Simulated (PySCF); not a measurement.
# NbI6 (-2): ligand-field states

Aim: compute the ligand-field states of NbI6 (-2).

Computed with PySCF 2.14.0 and routines of our own; the level stands in each step. Atoms count from 0.

## Step 1: The starting structure

7 atoms, charge -2, states of the metal's open shell are computed; geometry from: model geometry, bond lengths from ionic radii.

## Step 2: Ligand-field states: state-averaged CASSCF in water

What the job is given:

```
{"job": {"kind": "lf", "basis": {"metal": "x2c-TZVPall", "ligand": "x2c-SVPall"}, "nevpt": true, "solvent": "water"}, "charge": -2, "metal": "Nb", "open_shell": "d1"}
Nb     0.000000     0.000000     0.000000
I      0.000000     0.000000     2.740000
I      0.000000     0.000000    -2.740000
I      2.740000     0.000000     0.000000
I     -2.740000     0.000000     0.000000
I      0.000000     2.740000     0.000000
I     -0.000000    -2.740000     0.000000
```

Method: state-averaged CASSCF of the metal d shell, SC-NEVPT2 on the averaged canonical orbitals, state-interaction spin-orbit coupling.

Command:

```sh
OMP_NUM_THREADS=1 python lf_run.py task.json out
```

This one command runs all jobs of the session in turn.

The program printed:

```text
basis functions 279, electrons 361, active (1e, 5o)
stage 1: DIIS on the effective Fock matrix, level shift 0.30
cycle   1  E = -46489.7614907499  dE = -4.649e+04  max|g| = 4.950e-01
cycle   2  E = -46488.0789827848  dE =  1.683e+00  max|g| = 9.663e-01
cycle   3  E = -46489.1711178839  dE = -1.092e+00  max|g| = 8.451e-01
cycle   4  E = -46490.0312742979  dE = -8.602e-01  max|g| = 5.125e-01
cycle   5  E = -46490.3060534806  dE = -2.748e-01  max|g| = 1.220e-01
cycle   6  E = -46490.3196553093  dE = -1.360e-02  max|g| = 1.007e-01
cycle   7  E = -46490.3281455803  dE = -8.490e-03  max|g| = 4.577e-02
cycle   8  E = -46490.3299446015  dE = -1.799e-03  max|g| = 1.786e-02
cycle   9  E = -46490.3301992026  dE = -2.546e-04  max|g| = 9.068e-03
cycle  10  E = -46490.3302671079  dE = -6.791e-05  max|g| = 5.727e-03
cycle  11  E = -46490.3302895957  dE = -2.249e-05  max|g| = 3.847e-03
...
cycle  34  E = -46490.3303024102  dE =  4.744e-09  max|g| = 1.047e-04
cycle  35  E = -46490.3303024018  dE =  8.396e-09  max|g| = 1.342e-04
cycle  36  E = -46490.3303023905  dE =  1.136e-08  max|g| = 1.141e-04
cycle  37  E = -46490.3303023738  dE =  1.668e-08  max|g| = 1.988e-04
cycle  38  E = -46490.3303023511  dE =  2.273e-08  max|g| = 2.090e-04
cycle  39  E = -46490.3303023127  dE =  3.832e-08  max|g| = 2.820e-04
cycle  40  E = -46490.3303022553  dE =  5.744e-08  max|g| = 2.654e-04
stage 2: quasi-Newton rotations from the point of smallest gradient
cycle  42  E = -46490.3303024250  dE = -4.024e-09  max|g| = 6.159e-05
cycle  43  E = -46490.3303024284  dE = -3.340e-09  max|g| = 1.638e-05
cycle  44  E = -46490.3303024287  dE = -2.910e-10  max|g| = 6.082e-06
converged average energy = -46490.3303024287

 mult deg   label        CASSCF/cm-1   NEVPT2/cm-1
   2   3   2T2g                0.0           0.0
   2   2   2Eg             21911.8       23914.6

spin-orbit levels / cm-1
      0.00  x2  2T2g 1.00
      0.04  x2  2T2g 1.00
   1105.02  x2  2T2g 1.00
  24284.12  x2  2Eg 1.00
  24284.23  x2  2Eg 1.00
```

It took 5.9 min on 1 thread of AMD EPYC 7R43, shared host; peak memory 0.69 GiB.

Warnings kept with the result: strongly covalent, metal-shell active space is small for this complex.

Key values:

```
             quantity     value
spin-orbit constant ζ  236 cm⁻¹
```

Powder susceptibility:

| T (K) | χT (cm³ K/mol) | μ(eff) |
| --- | --- | --- |
| 2 | 0.002 | 0.12 |
| 5 | 0.003 | 0.16 |
| 10 | 0.005 | 0.21 |
| 20 | 0.010 | 0.28 |
| 30 | 0.015 | 0.34 |
| 50 | 0.024 | 0.44 |
| 75 | 0.035 | 0.53 |
| 100 | 0.047 | 0.61 |
| 150 | 0.070 | 0.75 |
| 200 | 0.093 | 0.86 |
| 250 | 0.116 | 0.96 |
| 300 | 0.138 | 1.05 |

## Step 3: Ligand-field states: state-averaged CASSCF (axial bond length × 0.9) in water

What the job is given:

```
{"job": {"kind": "lf", "basis": {"metal": "x2c-TZVPall", "ligand": "x2c-SVPall"}, "nevpt": true, "solvent": "water", "reuse": true}, "charge": -2, "metal": "Nb", "open_shell": "d1"}
Nb     0.000000     0.000000     0.000000
I      0.000000     0.000000     2.466000
I      0.000000     0.000000    -2.466000
I      2.740000     0.000000     0.000000
I     -2.740000     0.000000     0.000000
I      0.000000     2.740000     0.000000
I     -0.000000    -2.740000     0.000000
```

Method: state-averaged CASSCF of the metal d shell, SC-NEVPT2 on the averaged canonical orbitals, state-interaction spin-orbit coupling.

The program printed:

```text
basis functions 279, electrons 361, active (1e, 5o)
start from the orbitals of the previous structure
stage 1: DIIS on the effective Fock matrix, level shift 0.30
cycle   1  E = -46484.0587489118  dE = -4.648e+04  max|g| = 1.226e+01
cycle   2  E = -46489.0330259694  dE = -4.974e+00  max|g| = 6.800e-01
cycle   3  E = -46489.8264037761  dE = -7.934e-01  max|g| = 6.294e-01
cycle   4  E = -46490.2118353246  dE = -3.854e-01  max|g| = 1.766e-01
cycle   5  E = -46490.2487755582  dE = -3.694e-02  max|g| = 5.418e-02
cycle   6  E = -46490.2524702054  dE = -3.695e-03  max|g| = 4.068e-02
cycle   7  E = -46490.2541244521  dE = -1.654e-03  max|g| = 1.127e-02
cycle   8  E = -46490.2543587858  dE = -2.343e-04  max|g| = 6.615e-03
cycle   9  E = -46490.2544277231  dE = -6.894e-05  max|g| = 3.806e-03
cycle  10  E = -46490.2544479453  dE = -2.022e-05  max|g| = 2.174e-03
...
cycle  35  E = -46490.2544630261  dE =  3.516e-08  max|g| = 4.092e-04
cycle  36  E = -46490.2544629913  dE =  3.484e-08  max|g| = 4.408e-04
cycle  37  E = -46490.2544629597  dE =  3.159e-08  max|g| = 4.665e-04
cycle  38  E = -46490.2544629011  dE =  5.858e-08  max|g| = 5.026e-04
cycle  39  E = -46490.2544628291  dE =  7.206e-08  max|g| = 5.388e-04
cycle  40  E = -46490.2544627484  dE =  8.070e-08  max|g| = 6.040e-04
stage 2: quasi-Newton rotations from the point of smallest gradient
cycle  42  E = -46490.2544632264  dE = -9.366e-08  max|g| = 1.651e-04
cycle  43  E = -46490.2544632650  dE = -3.853e-08  max|g| = 7.294e-05
cycle  44  E = -46490.2544632746  dE = -9.626e-09  max|g| = 2.824e-05
cycle  45  E = -46490.2544632757  dE = -1.084e-09  max|g| = 5.022e-06
converged average energy = -46490.2544632757

 mult deg   label        CASSCF/cm-1   NEVPT2/cm-1
   2   1   2B2g                0.0           0.0
   2   2   2Eg              1502.8        2002.8
   2   1   2B1g            21393.2       23924.4
   2   1   2A1g            29390.3       30643.6

spin-orbit levels / cm-1
      0.00  x2  2B2g 0.97
   1584.86  x2  2Eg 1.00
   2656.43  x2  2Eg 0.97
  24005.50  x2  2B1g 1.00
  30722.85  x2  2A1g 1.00
```

Run time: 5.5 min. Hardware: 1 thread of AMD EPYC 7R43, shared host; peak memory 0.62 GiB.

Warnings kept with the result: an active orbital is not mainly the metal shell.

An active orbital is only 61 % metal, under the run's own bar for a metal shell, so levels, ζ, ground spin and magnetism of this run may not be those of the metal's shell and are not read here.

## Step 4: Ligand-field states: state-averaged CASSCF (axial bond length × 0.95) in water

Settings changed since step 3:

```diff
@@ -2,4 +2,4 @@
 Nb     0.000000     0.000000     0.000000
-I      0.000000     0.000000     2.466000
-I      0.000000     0.000000    -2.466000
+I      0.000000     0.000000     2.603000
+I      0.000000     0.000000    -2.603000
 I      2.740000     0.000000     0.000000
```

Method: state-averaged CASSCF of the metal d shell, SC-NEVPT2 on the averaged canonical orbitals, state-interaction spin-orbit coupling.

The program printed, shortened:

```text
basis functions 279, electrons 361, active (1e, 5o)
start from the orbitals of the previous structure
stage 1: DIIS on the effective Fock matrix, level shift 0.30
cycle   1  E = -46487.4137525454  dE = -4.649e+04  max|g| = 9.857e+00
cycle   2  E = -46490.1979868819  dE = -2.784e+00  max|g| = 4.408e-01
cycle   3  E = -46490.2835242254  dE = -8.554e-02  max|g| = 1.382e-01
cycle   4  E = -46490.2834057149  dE =  1.185e-04  max|g| = 1.642e-01
cycle   5  E = -46490.2974115839  dE = -1.401e-02  max|g| = 8.877e-02
cycle   6  E = -46490.3030441535  dE = -5.633e-03  max|g| = 1.482e-02
cycle   7  E = -46490.3034599284  dE = -4.158e-04  max|g| = 9.387e-03
cycle   8  E = -46490.3035609257  dE = -1.010e-04  max|g| = 4.190e-03
cycle   9  E = -46490.3035958901  dE = -3.496e-05  max|g| = 1.810e-03
cycle  10  E = -46490.3036047744  dE = -8.884e-06  max|g| = 1.722e-03
[... 6 cycles left out ...]
cycle  17  E = -46490.3036132154  dE =  4.727e-08  max|g| = 6.925e-04
cycle  18  E = -46490.3036130766  dE =  1.389e-07  max|g| = 7.211e-04
cycle  19  E = -46490.3036128933  dE =  1.833e-07  max|g| = 7.788e-04
cycle  20  E = -46490.3036125844  dE =  3.089e-07  max|g| = 8.940e-04
cycle  21  E = -46490.3036122276  dE =  3.568e-07  max|g| = 1.173e-03
cycle  22  E = -46490.3036117845  dE =  4.431e-07  max|g| = 1.203e-03
cycle  23  E = -46490.3036110535  dE =  7.310e-07  max|g| = 1.254e-03
cycle  24  E = -46490.3036101788  dE =  8.747e-07  max|g| = 1.632e-03
cycle  25  E = -46490.3036089964  dE =  1.182e-06  max|g| = 1.483e-03
cycle  26  E = -46490.3036071771  dE =  1.819e-06  max|g| = 2.129e-03
stage 2: quasi-Newton rotations from the point of smallest gradient
cycle  28  E = -46490.3036138556  dE = -5.671e-07  max|g| = 7.386e-04
cycle  29  E = -46490.3036143701  dE = -5.146e-07  max|g| = 1.698e-04
cycle  30  E = -46490.3036144203  dE = -5.014e-08  max|g| = 6.106e-05
cycle  31  E = -46490.3036144283  dE = -8.004e-09  max|g| = 1.060e-05
cycle  32  E = -46490.3036144288  dE = -5.020e-10  max|g| = 2.870e-06
converged average energy = -46490.3036144288

 mult deg   label        CASSCF/cm-1   NEVPT2/cm-1
   2   1   2B2g                0.0           0.0
   2   2   2Eg               608.0         776.6
   2   1   2B1g            21667.2       23904.4
   2   1   2A1g            25793.2       27500.2

spin-orbit levels / cm-1
      0.00  x2  2B2g 0.89 2Eg 0.11
    529.42  x2  2Eg 1.00
   1548.47  x2  2Eg 0.89 2B2g 0.11
  24080.92  x2  2B1g 1.00
  27675.67  x2  2A1g 1.00
```

Wall time 4.1 min (1 thread of AMD EPYC 7R43, shared host); peak memory 0.63 GiB.

Warnings kept with the result: strongly covalent, metal-shell active space is small for this complex.

In short:

| quantity | value |
| --- | --- |
| spin-orbit constant ζ | 224 cm⁻¹ |

Powder susceptibility:

| T (K) | χT (cm³ K/mol) | μ(eff) |
| --- | --- | --- |
| 2 | 0.112 | 0.95 |
| 20 | 0.118 | 0.97 |
| 100 | 0.142 | 1.07 |
| 300 | 0.197 | 1.26 |

## Step 5: Ligand-field states: state-averaged CASSCF (axial bond length × 1.05) in water

Settings changed since step 4:

```diff
@@ -2,4 +2,4 @@
 Nb     0.000000     0.000000     0.000000
-I      0.000000     0.000000     2.603000
-I      0.000000     0.000000    -2.603000
+I      0.000000     0.000000     2.877000
+I      0.000000     0.000000    -2.877000
 I      2.740000     0.000000     0.000000
```

Method: state-averaged CASSCF of the metal d shell, SC-NEVPT2 on the averaged canonical orbitals, state-interaction spin-orbit coupling.

The program printed, shortened:

```text
basis functions 279, electrons 361, active (1e, 5o)
start from the orbitals of the previous structure
stage 1: DIIS on the effective Fock matrix, level shift 0.30
cycle   1  E = -46486.1467254146  dE = -4.649e+04  max|g| = 1.198e+01
cycle   2  E = -46490.1563058536  dE = -4.010e+00  max|g| = 4.847e-01
cycle   3  E = -46490.3066607651  dE = -1.504e-01  max|g| = 1.590e-01
cycle   4  E = -46490.3058621941  dE =  7.986e-04  max|g| = 2.203e-01
cycle   5  E = -46490.3305451523  dE = -2.468e-02  max|g| = 1.203e-01
cycle   6  E = -46490.3414704635  dE = -1.093e-02  max|g| = 1.863e-02
cycle   7  E = -46490.3421446083  dE = -6.741e-04  max|g| = 1.677e-02
cycle   8  E = -46490.3424319854  dE = -2.874e-04  max|g| = 7.595e-03
cycle   9  E = -46490.3425180136  dE = -8.603e-05  max|g| = 3.784e-03
cycle  10  E = -46490.3425375151  dE = -1.950e-05  max|g| = 2.084e-03
[... 6 cycles left out ...]
cycle  17  E = -46490.3425510817  dE = -1.217e-07  max|g| = 8.843e-04
cycle  18  E = -46490.3425510278  dE =  5.388e-08  max|g| = 1.053e-03
cycle  19  E = -46490.3425509587  dE =  6.909e-08  max|g| = 1.100e-03
cycle  20  E = -46490.3425508583  dE =  1.004e-07  max|g| = 1.132e-03
cycle  21  E = -46490.3425506675  dE =  1.909e-07  max|g| = 1.138e-03
cycle  22  E = -46490.3425504418  dE =  2.257e-07  max|g| = 9.365e-04
cycle  23  E = -46490.3425501061  dE =  3.357e-07  max|g| = 1.147e-03
cycle  24  E = -46490.3425507908  dE = -6.847e-07  max|g| = 1.043e-03
cycle  25  E = -46490.3425504441  dE =  3.467e-07  max|g| = 1.162e-03
cycle  26  E = -46490.3425497064  dE =  7.377e-07  max|g| = 1.329e-03
stage 2: quasi-Newton rotations from the point of smallest gradient
cycle  28  E = -46490.3425524556  dE = -1.374e-06  max|g| = 4.034e-04
cycle  29  E = -46490.3425527823  dE = -3.267e-07  max|g| = 3.691e-04
cycle  30  E = -46490.3425529295  dE = -1.472e-07  max|g| = 7.727e-05
cycle  31  E = -46490.3425529395  dE = -1.004e-08  max|g| = 2.358e-05
cycle  32  E = -46490.3425529408  dE = -1.317e-09  max|g| = 4.026e-06
converged average energy = -46490.3425529408

 mult deg   label        CASSCF/cm-1   NEVPT2/cm-1
   2   2   2Eg                 0.0           0.0
   2   1   2B2g              443.1         483.9
   2   1   2A1g            18489.1       20685.6
   2   1   2B1g            22575.7       24430.0

spin-orbit levels / cm-1
      0.00  x2  2Eg 1.00
    190.40  x2  2Eg 0.57 2B2g 0.43
   1290.91  x2  2B2g 0.57 2Eg 0.43
  21020.95  x2  2A1g 1.00
  24763.80  x2  2B1g 1.00
```

Wall time 4.1 min (1 thread of AMD EPYC 7R43, shared host); peak memory 0.63 GiB.

Warnings kept with the result: strongly covalent, metal-shell active space is small for this complex.

In short:

```csv
quantity,value
spin-orbit constant ζ,250 cm⁻¹
```

Powder susceptibility:

```csv
T (K),χT (cm³ K/mol),μ(eff)
2,0.002,0.13
20,0.012,0.31
100,0.058,0.68
300,0.156,1.12
```

## Step 6: Ligand-field states: state-averaged CASSCF (axial bond length × 1.1) in water

Settings changed since step 5:

```diff
@@ -2,4 +2,4 @@
 Nb     0.000000     0.000000     0.000000
-I      0.000000     0.000000     2.877000
-I      0.000000     0.000000    -2.877000
+I      0.000000     0.000000     3.014000
+I      0.000000     0.000000    -3.014000
 I      2.740000     0.000000     0.000000
```

Level: state-averaged CASSCF of the metal d shell, SC-NEVPT2 on the averaged canonical orbitals, state-interaction spin-orbit coupling.

The program printed, shortened:

```text
basis functions 279, electrons 361, active (1e, 5o)
start from the orbitals of the previous structure
stage 1: DIIS on the effective Fock matrix, level shift 0.30
cycle   1  E = -46489.6091488820  dE = -4.649e+04  max|g| = 4.855e+00
cycle   2  E = -46490.3101185973  dE = -7.010e-01  max|g| = 2.644e-01
cycle   3  E = -46490.3397036814  dE = -2.959e-02  max|g| = 8.326e-02
cycle   4  E = -46490.3435009606  dE = -3.797e-03  max|g| = 3.132e-02
cycle   5  E = -46490.3448652446  dE = -1.364e-03  max|g| = 1.859e-02
cycle   6  E = -46490.3451504795  dE = -2.852e-04  max|g| = 1.077e-02
cycle   7  E = -46490.3452788038  dE = -1.283e-04  max|g| = 6.439e-03
cycle   8  E = -46490.3453115886  dE = -3.278e-05  max|g| = 3.557e-03
cycle   9  E = -46490.3453256414  dE = -1.405e-05  max|g| = 1.909e-03
cycle  10  E = -46490.3453292377  dE = -3.596e-06  max|g| = 1.137e-03
[... 6 cycles left out ...]
cycle  17  E = -46490.3453311743  dE = -1.309e-08  max|g| = 5.009e-04
cycle  18  E = -46490.3453312011  dE = -2.683e-08  max|g| = 4.873e-04
cycle  19  E = -46490.3453313529  dE = -1.518e-07  max|g| = 3.991e-04
cycle  20  E = -46490.3453313698  dE = -1.690e-08  max|g| = 3.778e-04
cycle  21  E = -46490.3453313355  dE =  3.435e-08  max|g| = 4.077e-04
cycle  22  E = -46490.3453312772  dE =  5.824e-08  max|g| = 4.474e-04
cycle  23  E = -46490.3453311409  dE =  1.364e-07  max|g| = 5.056e-04
cycle  24  E = -46490.3453309434  dE =  1.975e-07  max|g| = 5.662e-04
cycle  25  E = -46490.3453306064  dE =  3.370e-07  max|g| = 8.310e-04
cycle  26  E = -46490.3453300856  dE =  5.208e-07  max|g| = 1.018e-03
stage 2: quasi-Newton rotations from the point of smallest gradient
cycle  28  E = -46490.3453315914  dE = -2.216e-07  max|g| = 1.493e-04
cycle  29  E = -46490.3453316500  dE = -5.859e-08  max|g| = 6.871e-05
cycle  30  E = -46490.3453316536  dE = -3.594e-09  max|g| = 3.699e-05
cycle  31  E = -46490.3453316549  dE = -1.317e-09  max|g| = 1.322e-05
cycle  32  E = -46490.3453316551  dE = -2.037e-10  max|g| = 2.692e-06
converged average energy = -46490.3453316551

 mult deg   label        CASSCF/cm-1   NEVPT2/cm-1
   2   2   2Eg                 0.0           0.0
   2   1   2B2g              809.6         814.6
   2   1   2A1g            15186.1       17381.8
   2   1   2B1g            23149.9       24801.6

spin-orbit levels / cm-1
      0.00  x2  2Eg 1.00
    253.92  x2  2Eg 0.70 2B2g 0.30
   1490.88  x2  2B2g 0.70 2Eg 0.30
  17697.54  x2  2A1g 1.00
  25113.56  x2  2B1g 1.00
```

Wall time 4.2 min (1 thread of AMD EPYC 7R43, shared host); peak memory 0.61 GiB.

Warnings kept with the result: strongly covalent, metal-shell active space is small for this complex.

From this job:

| quantity | value |
| --- | --- |
| spin-orbit constant ζ | 264 cm⁻¹ |

Powder susceptibility:

| T (K) | χT (cm³ K/mol) | μ(eff) |
| --- | --- | --- |
| 2 | 0.002 | 0.14 |
| 20 | 0.013 | 0.32 |
| 100 | 0.063 | 0.71 |
| 300 | 0.174 | 1.18 |

## Step 7: Ligand-field states: state-averaged CASSCF (axial bond length × 1.2) in water

Settings changed since step 6:

```diff
@@ -2,4 +2,4 @@
 Nb     0.000000     0.000000     0.000000
-I      0.000000     0.000000     3.014000
-I      0.000000     0.000000    -3.014000
+I      0.000000     0.000000     3.288000
+I      0.000000     0.000000    -3.288000
 I      2.740000     0.000000     0.000000
```

Method: state-averaged CASSCF of the metal d shell, SC-NEVPT2 on the averaged canonical orbitals, state-interaction spin-orbit coupling.

The program printed, shortened:

```text
basis functions 279, electrons 361, active (1e, 5o)
start from the orbitals of the previous structure
stage 1: DIIS on the effective Fock matrix, level shift 0.30
cycle   1  E = -46489.1067810955  dE = -4.649e+04  max|g| = 5.278e+00
cycle   2  E = -46490.2546898669  dE = -1.148e+00  max|g| = 3.481e-01
cycle   3  E = -46490.3189738687  dE = -6.428e-02  max|g| = 1.138e-01
cycle   4  E = -46490.3297152413  dE = -1.074e-02  max|g| = 4.547e-02
cycle   5  E = -46490.3330918686  dE = -3.377e-03  max|g| = 3.656e-02
cycle   6  E = -46490.3342160026  dE = -1.124e-03  max|g| = 2.001e-02
cycle   7  E = -46490.3346932820  dE = -4.773e-04  max|g| = 1.128e-02
cycle   8  E = -46490.3348185088  dE = -1.252e-04  max|g| = 6.495e-03
cycle   9  E = -46490.3348737969  dE = -5.529e-05  max|g| = 4.031e-03
cycle  10  E = -46490.3348872922  dE = -1.350e-05  max|g| = 2.462e-03
[... 6 cycles left out ...]
cycle  17  E = -46490.3348956476  dE = -1.810e-07  max|g| = 9.012e-04
cycle  18  E = -46490.3348954100  dE =  2.376e-07  max|g| = 9.668e-04
cycle  19  E = -46490.3348956800  dE = -2.700e-07  max|g| = 8.113e-04
cycle  20  E = -46490.3348957578  dE = -7.786e-08  max|g| = 7.425e-04
cycle  21  E = -46490.3348958442  dE = -8.638e-08  max|g| = 7.829e-04
cycle  22  E = -46490.3348959276  dE = -8.341e-08  max|g| = 7.366e-04
cycle  23  E = -46490.3348957999  dE =  1.277e-07  max|g| = 6.392e-04
cycle  24  E = -46490.3348956184  dE =  1.816e-07  max|g| = 8.049e-04
cycle  25  E = -46490.3348952493  dE =  3.690e-07  max|g| = 9.494e-04
cycle  26  E = -46490.3348946703  dE =  5.790e-07  max|g| = 1.115e-03
stage 2: quasi-Newton rotations from the point of smallest gradient
cycle  28  E = -46490.3348966240  dE = -8.241e-07  max|g| = 2.838e-04
cycle  29  E = -46490.3348967900  dE = -1.661e-07  max|g| = 2.541e-04
cycle  30  E = -46490.3348968811  dE = -9.106e-08  max|g| = 4.514e-05
cycle  31  E = -46490.3348968857  dE = -4.613e-09  max|g| = 1.870e-05
cycle  32  E = -46490.3348968866  dE = -8.804e-10  max|g| = 5.291e-06
converged average energy = -46490.3348968866

 mult deg   label        CASSCF/cm-1   NEVPT2/cm-1
   2   2   2Eg                 0.0           0.0
   2   1   2B2g             1504.1        1307.3
   2   1   2A1g             9437.3       11250.7
   2   1   2B1g            24242.2       25395.6

spin-orbit levels / cm-1
      0.00  x2  2Eg 1.00
    305.64  x2  2Eg 0.83 2B2g 0.17
   1874.33  x2  2B2g 0.83 2Eg 0.17
  11557.69  x2  2A1g 1.00
  25690.83  x2  2B1g 1.00
```

It took 4.3 min on 1 thread of AMD EPYC 7R43, shared host; peak memory 0.62 GiB.

Warnings kept with the result: strongly covalent, metal-shell active space is small for this complex.

Key values:

```csv
quantity,value
spin-orbit constant ζ,286 cm⁻¹
```

Powder susceptibility:

```
T (K)  χT (cm³ K/mol)  μ(eff)
    2           0.004    0.17
   20           0.015    0.34
  100           0.067    0.73
  300           0.191    1.24
```

## Step 8: Ligand field across the series

From the NEVPT2 states (cm⁻¹; the spread is that of the fitted one-electron ligand-field levels):

```
step                   setting  ground state    next state  orbital spread    ζ  μ(eff), 300 K
   2                  as given          2T2g  2Eg at 23915           23915  236           1.05
   4  axial bond length × 0.95          2B2g    2Eg at 777           27500  224           1.26
   5  axial bond length × 1.05           2Eg   2B2g at 484           24430  250           1.12
   6   axial bond length × 1.1           2Eg   2B2g at 815           24802  264           1.18
   7   axial bond length × 1.2           2Eg  2B2g at 1307           25396  286           1.24
```

## Step 9: Summary of results

```
                                                                 quantity       value
           spin-orbit constant ζ (step 2, state-averaged CASSCF in water)    236 cm⁻¹
        ground multiplicity, μ(eff) at 300 K (step 2, 6 donors at 2.74 Å)  2, 1.05 μB
ground multiplicity, μ(eff) at 300 K (step 4, 6 donors at 2.60 to 2.74 Å)  2, 1.26 μB
ground multiplicity, μ(eff) at 300 K (step 5, 6 donors at 2.74 to 2.88 Å)  2, 1.12 μB
ground multiplicity, μ(eff) at 300 K (step 6, 6 donors at 2.74 to 3.01 Å)  2, 1.18 μB
ground multiplicity, μ(eff) at 300 K (step 7, 6 donors at 2.74 to 3.29 Å)  2, 1.24 μB
```

In words: In step 2, χT goes from 0.00 at 2 K to 0.14 cm³ K/mol at 300 K, as higher levels fill or mix in. Step 3 is set aside: its active space failed the test for the metal's shell. The spread of the ligand-field levels runs from 23915 cm⁻¹ (as given) to 27500 cm⁻¹ (axial bond length × 0.95); μ(eff) at 300 K: 1.05 to 1.26 μB. The bonding is strongly covalent, and an active space of the metal's shell alone is small for it, so these values are rough.
